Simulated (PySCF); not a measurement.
**BH2Br− (SMILES [BH2-]Br): ROCCSD(T)/STO-3G**

Aim: the vertical doublet–quartet gap of BH2Br− at ROCCSD(T)/STO-3G, from 2 runs. 

The calculation is run with PySCF 2.14.0.

## Step 1: The system as given

BH2Br−: 4 atoms, total charge -1, spin state doublet. As SMILES, `[BH2-]Br`. The coordinates come from a GFN2-xTB relaxation.

Bond lengths: B1–Br2 2.076 Å, B1–H3 1.213 Å, B1–H4 1.213 Å. Angles: Br2–B1–H3 109.1°, Br2–B1–H4 109.1°, H3–B1–H4 115.9°.

## Step 2: A single-point energy at ROCCSD(T)/STO-3G

run.py reads:

```python
from pyscf import gto, scf, cc

mol = gto.M(
    atom=[
    ('B', (-0.380570, 0.148840, 0.001750)),
    ('Br', (1.540060, 0.580870, 0.661540)),
    ('H', (-0.770230, -0.861690, 0.547550)),
    ('H', (-0.389260, 0.131980, -1.210840)),
],
    spin=1,
    verbose=3,
    charge=-1,
    max_memory=1860,
    basis='sto-3g',
)

myscf = scf.ROHF(mol)
myscf.conv_tol = 1e-10
myscf.kernel()
if not myscf.converged:
    myscf = myscf.newton().run(myscf.mo_coeff, myscf.mo_occ)

mycc = cc.CCSD(myscf, frozen=10)
mycc.kernel()
e_t = mycc.ccsd_t()
e_tot = mycc.e_tot + e_t
print('Final energy', e_tot)
```

Started as:

```sh
$ OMP_NUM_THREADS=1 python run.py
```

Standard output:

```text
converged SCF energy = -2570.05711049925

WARN: RCCSD method does not support ROHF method. ROHF object is converted to UHF object and UCCSD method is called.

E(UCCSD) = -2570.105301999913  E_corr = -0.0481915006665551
UCCSD(T) correction = -0.00038438829598943
Final energy -2570.1056863882086
```

Run time: 0.72 s. Hardware: 1 thread of Arm Neoverse V2, shared host; peak memory 0.12 GiB.

## Step 3: The quartet at the same level

run.py reads:

```python
from pyscf import gto, cc

molecule = gto.M(
    atom='''
B       -0.380570       0.148840       0.001750
Br       1.540060       0.580870       0.661540
H       -0.770230      -0.861690       0.547550
H       -0.389260       0.131980      -1.210840
''',
    max_memory=1860,
    spin=3,
    basis='sto-3g',
    charge=-1,
    verbose=4,
)

myscf = molecule.ROHF()
myscf.conv_tol = 1e-10
myscf.kernel()
if not myscf.converged:
    myscf = myscf.newton().run(myscf.mo_coeff, myscf.mo_occ)

mycc = cc.CCSD(myscf, frozen=10)
mycc.kernel()
e_t = mycc.ccsd_t()
etot = mycc.e_tot + e_t
print('E = %.10f Eh' % etot)
```

Started as:

```sh
$ OMP_NUM_THREADS=1 python run.py
```

Standard output:

```text
PySCF version 2.14.0

[INPUT] num. atoms = 4
[INPUT] num. electrons = 43
[INPUT] charge = -1
[INPUT] spin (= nelec alpha-beta = 2S) = 3
[INPUT] symmetry False subgroup None
[INPUT] Mole.unit = angstrom
[INPUT] Symbol           X                Y                Z      unit          X                Y                Z       unit  Magmom
[INPUT]  1 B     -0.380570000000   0.148840000000   0.001750000000 AA   -0.719173071226   0.281266836380   0.003307020718 Bohr   0.0
[INPUT]  2 Br     1.540060000000   0.580870000000   0.661540000000 AA    2.910291615398   1.097685213976   1.250129420445 Bohr   0.0
[INPUT]  3 H     -0.770230000000  -0.861690000000   0.547550000000 AA   -1.455523752924  -1.628358104276   1.034719539506 Bohr   0.0
[INPUT]  4 H     -0.389260000000   0.131980000000  -1.210840000000 AA   -0.735594791248   0.249406053920  -2.288155980668 Bohr   0.0

nuclear repulsion = 62.8125593584501
number of shells = 13
number of NR pGTOs = 75
number of NR cGTOs = 25
basis = sto-3g
ecp = {}

******** <class 'pyscf.scf.rohf.ROHF'> ********
method = ROHF
initial guess = minao
damping factor = 0
level_shift factor = 0
DIIS = <class 'pyscf.scf.diis.CDIIS'>
diis_start_cycle = 1
diis_space = 8
diis_damp = 0
SCF conv_tol = 1e-10
SCF conv_tol_grad = None
SCF max_cycles = 50
direct_scf = True
direct_scf_tol = 1e-13
num. doubly occ = 20  num. singly occ = 3
Set gradient conv threshold to 1e-05
init E= -2566.1498429132
  HOMO = 0.170904076326023  LUMO = 0.51882464536518  gap/eV = 9.46740
cycle= 1 E= -2569.55031960058  delta_E= -3.4  |g|= 0.25  |ddm|= 2.28
  HOMO = 0.663516380505705  LUMO = 0.991656548516953  gap/eV = 8.92915
cycle= 2 E= -2569.63952134771  delta_E= -0.0892  |g|= 0.135  |ddm|= 1.21
  HOMO = 0.676529036331157  LUMO = 1.146994778128  gap/eV = 12.80202
cycle= 3 E= -2569.65629034916  delta_E= -0.0168  |g|= 0.0368  |ddm|= 0.287
  HOMO = 0.660245674929337  LUMO = 1.14793774325784  gap/eV = 13.27078
cycle= 4 E= -2569.65806597686  delta_E= -0.00178  |g|= 0.0134  |ddm|= 0.108
  HOMO = 0.668025406798416  LUMO = 1.16799378612415  gap/eV = 13.60483
cycle= 5 E= -2569.65837316132  delta_E= -0.000307  |g|= 0.00211  |ddm|= 0.0502
  HOMO = 0.669206177447321  LUMO = 1.17239234993728  gap/eV = 13.69239
cycle= 6 E= -2569.65838390099  delta_E= -1.07e-05  |g|= 0.000309  |ddm|= 0.011
  HOMO = 0.669246969913483  LUMO = 1.17264444251463  gap/eV = 13.69814
cycle= 7 E= -2569.65838408649  delta_E= -1.86e-07  |g|= 5.35e-05  |ddm|= 0.00126
  HOMO = 0.669267961369292  LUMO = 1.17272688754529  gap/eV = 13.69982
cycle= 8 E= -2569.65838409407  delta_E= -7.58e-09  |g|= 1.14e-05  |ddm|= 0.000325
  HOMO = 0.669269880622296  LUMO = 1.17273180021594  gap/eV = 13.69990
cycle= 9 E= -2569.65838409481  delta_E= -7.39e-10  |g|= 6.72e-06  |ddm|= 9.25e-05
  HOMO = 0.669269522153441  LUMO = 1.17272969813998  gap/eV = 13.69985
cycle= 10 E= -2569.65838409535  delta_E= -5.32e-10  |g|= 6.32e-06  |ddm|= 6.96e-05
  HOMO = 0.669269697105804  LUMO = 1.17273048441037  gap/eV = 13.69987
cycle= 11 E= -2569.65838409595  delta_E= -6.08e-10  |g|= 6.13e-06  |ddm|= 8.25e-05
  HOMO = 0.669268851760903  LUMO = 1.17272822073876  gap/eV = 13.69983
cycle= 12 E= -2569.65838410104  delta_E= -5.09e-09  |g|= 4.45e-06  |ddm|= 0.000823
  HOMO = 0.669269465471175  LUMO = 1.17272978166704  gap/eV = 13.69985
cycle= 13 E= -2569.65838410491  delta_E= -3.87e-09  |g|= 3.2e-06  |ddm|= 0.00102
  HOMO = 0.669269515936902  LUMO = 1.17273026192888  gap/eV = 13.69986
cycle= 14 E= -2569.65838410547  delta_E= -5.58e-10  |g|= 2.84e-06  |ddm|= 0.000192
  HOMO = 0.669269484457637  LUMO = 1.17272970917115  gap/eV = 13.69985
cycle= 15 E= -2569.65838410702  delta_E= -1.55e-09  |g|= 5.42e-07  |ddm|= 0.000921
  HOMO = 0.669269352894354  LUMO = 1.1727296672239  gap/eV = 13.69985
cycle= 16 E= -2569.65838410707  delta_E= -5.55e-11  |g|= 2.75e-08  |ddm|= 0.000197
  HOMO = 0.669269361277063  LUMO = 1.17272970964947  gap/eV = 13.69985
Extra cycle  E= -2569.65838410707  delta_E= 2.73e-12  |g|= 6.57e-09  |ddm|= 7.94e-08
converged SCF energy = -2569.65838410707

WARN: RCCSD method does not support ROHF method. ROHF object is converted to UHF object and UCCSD method is called.

******** <class 'pyscf.cc.uccsd.UCCSD'> ********
CC2 = 0
CCSD nocc = (np.int64(13), np.int64(10)), nmo = (15, 15)
frozen orbitals 10
max_cycle = 50
direct = 0
conv_tol = 1e-07
conv_tol_normt = 1e-06
diis_space = 6
diis_start_cycle = 0
diis_start_energy_diff = 1e+09
Init t2, MP2 energy = -0.0231482091819082
Init E_corr(UCCSD) = -0.0238777233424094
cycle = 1  E_corr(UCCSD) = -0.0324976780760345  dE = -0.00861995473  norm(t1,t2) = 0.0422188
cycle = 2  E_corr(UCCSD) = -0.0359408276829756  dE = -0.00344314961  norm(t1,t2) = 0.0214137
cycle = 3  E_corr(UCCSD) = -0.0389335863056151  dE = -0.00299275862  norm(t1,t2) = 0.0130431
cycle = 4  E_corr(UCCSD) = -0.0390039684368282  dE = -7.03821312e-05  norm(t1,t2) = 0.00601627
cycle = 5  E_corr(UCCSD) = -0.0391241487740575  dE = -0.000120180337  norm(t1,t2) = 0.00200287
cycle = 6  E_corr(UCCSD) = -0.0390795974447461  dE = 4.45513293e-05  norm(t1,t2) = 0.000546223
cycle = 7  E_corr(UCCSD) = -0.0390960890319191  dE = -1.64915872e-05  norm(t1,t2) = 0.000223558
cycle = 8  E_corr(UCCSD) = -0.039088836324566  dE = 7.25270735e-06  norm(t1,t2) = 8.00553e-05
cycle = 9  E_corr(UCCSD) = -0.0390883406731657  dE = 4.956514e-07  norm(t1,t2) = 3.65762e-05
cycle = 10  E_corr(UCCSD) = -0.0390883931792011  dE = -5.25060353e-08  norm(t1,t2) = 2.32352e-05
cycle = 11  E_corr(UCCSD) = -0.0390888929403411  dE = -4.9976114e-07  norm(t1,t2) = 1.27166e-05
cycle = 12  E_corr(UCCSD) = -0.0390891145244269  dE = -2.21584086e-07  norm(t1,t2) = 8.71109e-06
cycle = 13  E_corr(UCCSD) = -0.0390891702860916  dE = -5.57616647e-08  norm(t1,t2) = 7.58936e-06
cycle = 14  E_corr(UCCSD) = -0.0390891989212905  dE = -2.86351989e-08  norm(t1,t2) = 7.38403e-06
cycle = 15  E_corr(UCCSD) = -0.0390892160688949  dE = -1.71476044e-08  norm(t1,t2) = 7.05613e-06
cycle = 16  E_corr(UCCSD) = -0.0390891576252282  dE = 5.84436666e-08  norm(t1,t2) = 6.24845e-06
cycle = 17  E_corr(UCCSD) = -0.0390891288012799  dE = 2.88239483e-08  norm(t1,t2) = 3.15741e-06
cycle = 18  E_corr(UCCSD) = -0.0390891310570422  dE = -2.25576224e-09  norm(t1,t2) = 1.56201e-06
cycle = 19  E_corr(UCCSD) = -0.0390891405861259  dE = -9.52908379e-09  norm(t1,t2) = 1.12164e-06
cycle = 20  E_corr(UCCSD) = -0.0390891507588642  dE = -1.01727383e-08  norm(t1,t2) = 8.49908e-07
UCCSD converged
E(UCCSD) = -2569.69747325783  E_corr = -0.03908915075886422
UCCSD(T) correction = -0.000263086941679866
E = -2569.6977363448 Eh
```

It took 0.78 s on 1 thread of Arm Neoverse V2, shared host; peak memory 0.12 GiB.

## Step 4: What came out

At ROCCSD(T)/STO-3G, 10 core orbitals frozen:

```
                                             quantity           value
                                doublet: total energy  -2570.10569 Eh
doublet: correlation energy (10 core orbitals frozen)       -48.6 mEh
                              doublet: (T) correction       -0.38 mEh
           doublet: ⟨S²⟩ of the reference determinant           0.750
                               doublet: T1 diagnostic           0.008
                                quartet: total energy  -2569.69774 Eh
quartet: correlation energy (10 core orbitals frozen)       -39.4 mEh
                              quartet: (T) correction       -0.26 mEh
           quartet: ⟨S²⟩ of the reference determinant           3.750
                               quartet: T1 diagnostic           0.010
     vertical energy of the quartet above the doublet       11.101 eV
```

**Reading.** At this shape the quartet lies 11.10 eV (256 kcal/mol) above the doublet. For an anion a state so high probably lies above electron detachment. In a minimal basis such a difference can be off by several eV, whatever the method. Mulliken charges (doublet) of the mean-field density run from -0.48 on Br2 to -0.12 on B1. The triples (doublet) make up 0.8 % of the correlation energy. The HOMO (doublet) lies at positive energy, 9.36 eV: the electron is unbound at this level or held by a compact basis; values depend on the basis. The triples (quartet) make up 0.7 % of the correlation energy.
